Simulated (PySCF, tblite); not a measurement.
# AlGeH₅O₃Si, a cluster model of a defect: infrared bands, NMR shifts and electronic excitations

Aim: the infrared bands, NMR shifts and electronic excitations of `[OH][Al]([OH])[O][Si][GeH3]`. It is drawn as: twofold Si.

Programs: tblite 0.8.0 and PySCF 2.14.0. All values are calculated, for the isolated system unless a continuum is named. Atoms count from 0, parts from 1.

## Step 1: Starting point

11 atoms, charge 0, multiplicity 1; geometry: distance geometry start.

## Step 2: Geometry optimisation with GFN2-xTB

The job: settings as JSON, then the geometry in Å.

```
{"job": {"kind": "relax", "xc": "GFN2-xTB", "basis": "xTB"}, "charge": 0, "multiplicity": 1}
Si     0.425079    -0.895889     0.722791
Ge    -0.863565    -2.804285     0.817781
O      1.260952     0.650650     0.374301
Al     0.846201     1.793988    -1.018210
O     -0.762744     2.718926    -0.850256
O      1.272461     1.194657    -2.742415
H     -1.202643    -3.136949     2.252686
H     -0.128822    -3.953270     0.186576
H     -2.170293    -2.584137     0.056101
H     -1.622947     2.329554    -0.620182
H      1.240730     0.279265    -3.046898
```

With the program's defaults for keys left out, this is: GFN2-xTB geometry optimisation, gas phase.

Run with:

```
$ OMP_NUM_THREADS=1 python cluster_run.py task.json out
```

This one command runs all jobs of the session in turn.

Output:

```text
step      E/eV     max force
  0    -531.71565    5.679
  1    -532.56462    4.136
  2    -533.44539    4.072
  3    -533.91535    2.218
  4    -534.24880    2.110
  5    -534.38024    1.434
  6    -534.57974    2.918
  7    -534.72688    1.612
  8    -534.87181    0.879
  9    -534.91936    0.623
 10    -534.95651    0.684
 11    -534.99446    0.860
 12    -535.04002    0.838
 13    -535.08066    0.903
 14    -535.12573    0.634
 15    -535.14991    0.472
 16    -535.17238    0.425
 17    -535.18316    0.429
 18    -535.19853    0.403
 19    -535.20987    0.362
 20    -535.21582    0.250
 21    -535.22061    0.304
 22    -535.22648    0.373
 23    -535.23881    0.280
 24    -535.24839    0.394
 25    -535.25609    0.332
 26    -535.26031    0.255
 27    -535.26392    0.182
 28    -535.26623    0.140
 29    -535.26612    0.362
 30    -535.26867    0.119
 31    -535.26962    0.090
 32    -535.27143    0.061
 33    -535.27203    0.060
 34    -535.27248    0.050
 35    -535.27272    0.057
 36    -535.27290    0.060
 37    -535.27317    0.066
 38    -535.27350    0.069
 39    -535.27376    0.050
 40    -535.27390    0.027
 41    -535.27399    0.030
 42    -535.27405    0.026
 43    -535.27416    0.030
 44    -535.27429    0.030
 45    -535.27438    0.023
 46    -535.27444    0.021
 47    -535.27448    0.019
 48    -535.27455    0.025
 49    -535.27464    0.025
 50    -535.27471    0.017
 51    -535.27475    0.014
 52    -535.27476    0.014
 53    -535.27478    0.013
 54    -535.27481    0.016
 55    -535.27483    0.015
 56    -535.27485    0.007
```

Step by step:

| step | energy from step 0 (eV) | largest force (eV/Å) |
| --- | --- | --- |
| 0 | 0.0000 | 5.6791 |
| 2 | -1.7297 | 4.0713 |
| 4 | -2.5331 | 2.1097 |
| 6 | -2.8641 | 2.9181 |
| 8 | -3.1562 | 0.8792 |
| 10 | -3.2409 | 0.6839 |
| 12 | -3.3244 | 0.8381 |
| 14 | -3.4101 | 0.6343 |
| 16 | -3.4567 | 0.4246 |
| 18 | -3.4829 | 0.4033 |
| 20 | -3.5002 | 0.2501 |
| 22 | -3.5108 | 0.3735 |
| 24 | -3.5327 | 0.3935 |
| 26 | -3.5447 | 0.2552 |
| 28 | -3.5506 | 0.1403 |
| 30 | -3.5530 | 0.1189 |
| 32 | -3.5558 | 0.0610 |
| 34 | -3.5568 | 0.0499 |
| 36 | -3.5573 | 0.0601 |
| 38 | -3.5579 | 0.0694 |
| 40 | -3.5583 | 0.0266 |
| 42 | -3.5584 | 0.0260 |
| 44 | -3.5586 | 0.0298 |
| 46 | -3.5588 | 0.0205 |
| 48 | -3.5589 | 0.0250 |
| 50 | -3.5591 | 0.0172 |
| 52 | -3.5591 | 0.0140 |
| 54 | -3.5592 | 0.0161 |
| 56 | -3.5592 | 0.0073 |

Close pairs (by a distance rule), those that changed most:

| bond | before (Å) | after (Å) | change (Å) |
| --- | --- | --- | --- |
| Al3–O5 | 1.875 | 1.646 | -0.228 |
| Al3–O4 | 1.863 | 1.640 | -0.223 |
| Si0–O2 | 1.792 | 1.611 | -0.181 |
| O2–Al3 | 1.849 | 1.686 | -0.163 |
| Si0–Ge1 | 2.305 | 2.396 | +0.091 |
| O4–H9 | 0.972 | 0.945 | -0.027 |
| O5–H10 | 0.965 | 0.946 | -0.020 |
| Ge1–H7 | 1.503 | 1.520 | +0.017 |

## Step 3: Harmonic vibrations: GFN2-xTB

The job: settings as JSON, then the geometry in Å.

```
{"job": {"kind": "ir", "xc": "GFN2-xTB", "basis": "xTB"}, "charge": 0, "multiplicity": 1}
Si     1.104194    -0.526469     1.570108
Ge    -0.633813    -2.116884     1.134808
O      0.947518     0.645893     0.475775
Al     0.507361     1.657171    -0.798809
O     -0.646327     2.805744    -0.597337
O      1.206484     1.486751    -2.279383
H     -1.086736    -2.691716     2.465163
H      0.030601    -3.370548     0.590502
H     -1.945520    -2.173038     0.364062
H     -1.304550     3.278091    -0.111803
H      1.820789     1.005005    -2.813085
```

Level: GFN2-xTB harmonic vibrations, gas phase.

Output:

```text
mode    cm-1     km/mol
  1      15.8      0.33
  2      35.2      1.42
  3      51.5      2.58
  4      78.9      3.72
  5     127.7     45.05
  6     152.3     15.30
  7     200.0     10.42
  8     216.6     28.33
  9     254.6     29.30
 10     260.9     58.05
 11     286.6     44.29
 12     298.8    129.35
 13     305.5     79.06
 14     315.0    198.77
 15     357.0    136.19
 16     496.3     15.31
 17     813.6     54.30
 18     839.5   1075.75
 19     892.6     80.13
 20     921.3    149.79
 21     957.3    153.29
 22    1044.4    450.11
 23    1769.5    435.46
 24    1871.0    677.48
 25    1893.6    645.28
 26    3778.5     45.55
 27    3795.3     53.06
```

The strongest bands and the atoms that carry them:

| cm⁻¹ | km/mol | atoms |
| --- | --- | --- |
| 315 | 198.8 | H10 70 %, H9 12 %, O5 11 % |
| 840 | 1075.8 | H6 32 %, H7 31 %, H8 31 % |
| 1044 | 450.1 | O2 74 %, Si0 16 % |
| 1770 | 435.5 | H8 63 %, H7 20 %, H6 17 % |
| 1871 | 677.5 | H7 51 %, H8 34 %, H6 13 % |
| 1894 | 645.3 | H6 69 %, H7 28 % |

## Step 4: NMR shieldings: PBE0/pcSseg-1

Same as in step 3 but for these lines:

```diff
@@ -1,2 +1,2 @@
-{"job": {"kind": "ir", "xc": "GFN2-xTB", "basis": "xTB"}, "charge": 0, "multiplicity": 1}
+{"job": {"kind": "nmr", "xc": "PBE0", "basis": "pcSseg-1"}, "charge": 0, "multiplicity": 1}
 Si     1.104194    -0.526469     1.570108
```

Level: GIAO PBE0/pcSseg-1 NMR shielding, non-relativistic, gas phase.

Output:

```text
coarse grid: 48080 points
cycle   1  E = -2836.4188205150  dE = -1.870e-02  |g| = 1.536e+00  |ddm| = 3.446e+00
cycle   2  E = -2835.6913563466  dE =  7.275e-01  |g| = 2.395e+00  |ddm| = 2.163e+00
cycle   3  E = -2836.7265735717  dE = -1.035e+00  |g| = 3.724e-01  |ddm| = 1.746e+00
cycle   4  E = -2836.7491811972  dE = -2.261e-02  |g| = 1.477e-01  |ddm| = 3.424e-01
cycle   5  E = -2836.7525196395  dE = -3.338e-03  |g| = 4.309e-02  |ddm| = 9.955e-02
cycle   6  E = -2836.7527880149  dE = -2.684e-04  |g| = 8.668e-03  |ddm| = 2.345e-02
cycle   7  E = -2836.7527970460  dE = -9.031e-06  |g| = 2.146e-03  |ddm| = 9.701e-03
final grid: 97344 points
cycle   8  E = -2836.7529328839  dE =  2.089e-07  |g| = 2.928e-03  |ddm| = 5.319e-03
cycle   9  E = -2836.7529319368  dE =  9.471e-07  |g| = 4.119e-03  |ddm| = 5.350e-03
cycle  10  E = -2836.7529340709  dE = -2.134e-06  |g| = 3.681e-04  |ddm| = 2.688e-03
cycle  11  E = -2836.7529340943  dE = -2.339e-08  |g| = 8.185e-05  |ddm| = 2.791e-04
cycle  12  E = -2836.7529340958  dE = -1.487e-09  |g| = 1.563e-05  |ddm| = 1.058e-04
cycle  13  E = -2836.7529340959  dE = -4.684e-11  |g| = 3.965e-06  |ddm| = 1.185e-05
converged SCF energy = -2836.7529340959

GIAO shielding tensors (ppm)
atom      isotropic    diamagn.    paramagn.     s11        s22        s33       span
  0 Si    -220.070     874.810   -1094.880  -1140.889    163.148    317.530   1458.418
  1 Ge    1739.970    2760.440   -1020.470   1654.714   1734.159   1831.039    176.325
  2 O      -16.513     396.001    -412.514   -352.033    -49.111    351.605    703.638
  3 Al     505.125     794.862    -289.737    450.389    502.102    562.885    112.496
  4 O      345.043     388.895     -43.853    324.045    329.649    381.434     57.389
  5 O      341.526     388.815     -47.289    321.916    328.116    374.547     52.631
  6 H       28.044      30.389      -2.345     22.543     23.945     37.643     15.100
  7 H       28.643      30.562      -1.919     23.081     24.519     38.329     15.247
  8 H       28.247      30.989      -2.742     21.752     23.049     39.939     18.187
  9 H       29.451      31.678      -2.227     20.940     21.543     45.869     24.929
 10 H       29.600      31.599      -1.999     21.234     22.001     45.566     24.332
```

Run time: 24 s. Hardware: 1 thread of Intel Xeon 6975P-C, shared host; peak memory 0.83 GiB.

The references, computed at this level on geometries of the same kind, shield at (ppm): ¹H TMS 31.72, ²⁹Si TMS 349.2, ¹⁷O H2O 336.1, ⁷³Ge GeMe4 1331, ²⁷Al AlH4- 490.0. Their shielding less the atom's gives the shift. The references are single molecules in the gas phase, so shifts against H2O, NH3, PH3, H3PO4 or CFCl3 are not on the usual liquid scales and can be off by tens of ppm. Shifts against hydride references such as AlH4− lie on their own scale.

| atoms | environment | σ (ppm) | δ (ppm) |
| --- | --- | --- | --- |
| H6 | hydrogen on a germanium bonded to Si | 28.04 | 3.67 |
| H8 | hydrogen on a germanium bonded to Si | 28.25 | 3.47 |
| H7 | hydrogen on a germanium bonded to Si | 28.64 | 3.07 |
| H9 | hydrogen on an oxygen bonded to Al | 29.45 | 2.27 |
| H10 | hydrogen on an oxygen bonded to Al | 29.60 | 2.12 |
| Si0 | silicon bonded to Ge, O | -220.1 | 569.2 |
| Ge1 | germanium bonded to Si, 3 H | 1740 | -409 |
| O2 | oxygen bonded to Al, Si | -16.5 | 352.6 |
| O5 | oxygen bonded to Al, H | 341.5 | -5.4 |
| O4 | oxygen bonded to Al, H | 345.0 | -9.0 |
| Al3 | aluminium bonded to 3 O | 505.1 | -15.2 |

Charges from the same density, by scheme (e):

| atoms | Mulliken | IAO | Hirshfeld | ESP fit |
| --- | --- | --- | --- | --- |
| Si0 | 0.63 | 0.54 | 0.23 | -0.13 |
| Ge1 | -0.37 | 0.02 | 0.10 | 0.47 |
| O2 | -0.77 | -0.86 | -0.37 | -0.29 |
| Al3 | 1.34 | 1.39 | 0.72 | 1.21 |
| O4 | -0.65 | -0.83 | -0.40 | -0.85 |
| O5 | -0.65 | -0.83 | -0.40 | -0.86 |

Mayer bond orders: Si0–Ge1 0.77, Si0–O2 1.09, O2–Al3 0.77, Al3–O4 0.96, Al3–O5 0.97.

Orbitals, density, ELF and potential are computed afterwards from the orbital file.

Frontier orbitals at PBE0/pcSseg-1, with the share of their density that lies nearest to each atom:

| orbital | energy (eV) | lies on |
| --- | --- | --- |
| HOMO | -6.01 | Si0 55 %; Ge1 22 %; O2 9 % |
| LUMO | -2.35 | Si0 73 %; O2 12 %; H7 6 % |

ELF in a plane through or near 6 of the atoms.

Ten even steps from '0' (0.00) to '9' (1.00):
```
0000000000000000000000000000
0000000000000000000000000000
0000000000000000000000000000
0000000000000000003530000000
0000001100000000027871000000
0000179983000000038982000000
0000599995100000147874200000
0000599996320000278487510000
0000158522550022014776300000
0000124364260035055021000000
0004897365261034054020000000
0007999221460011013775200000
0007999633440000478587400000
0001687211110000357784200000
0000022000000000148982000000
0000000000000000027881000000
0000000000000000004650000000
0000000000000000000000000000
0000000000000000000000000000
0000000000000000000000000000
```
The map spans 12.6 Å across and 10.0 Å up, centred on the molecule. Atoms in the plane (x, y in Å): Ge1 (-2.5, -0.1), O4 (2.6, -1.4), O5 (2.6, 1.4), H7 (-3.2, 1.3), H9 (2.6, -2.4), H10 (2.6, 2.3).

On the surface of density 0.002 e/bohr³ the electrostatic potential runs from -1.19 V near O5 to 3.40 V near Al3.

(Continued in part 2 of 2.)
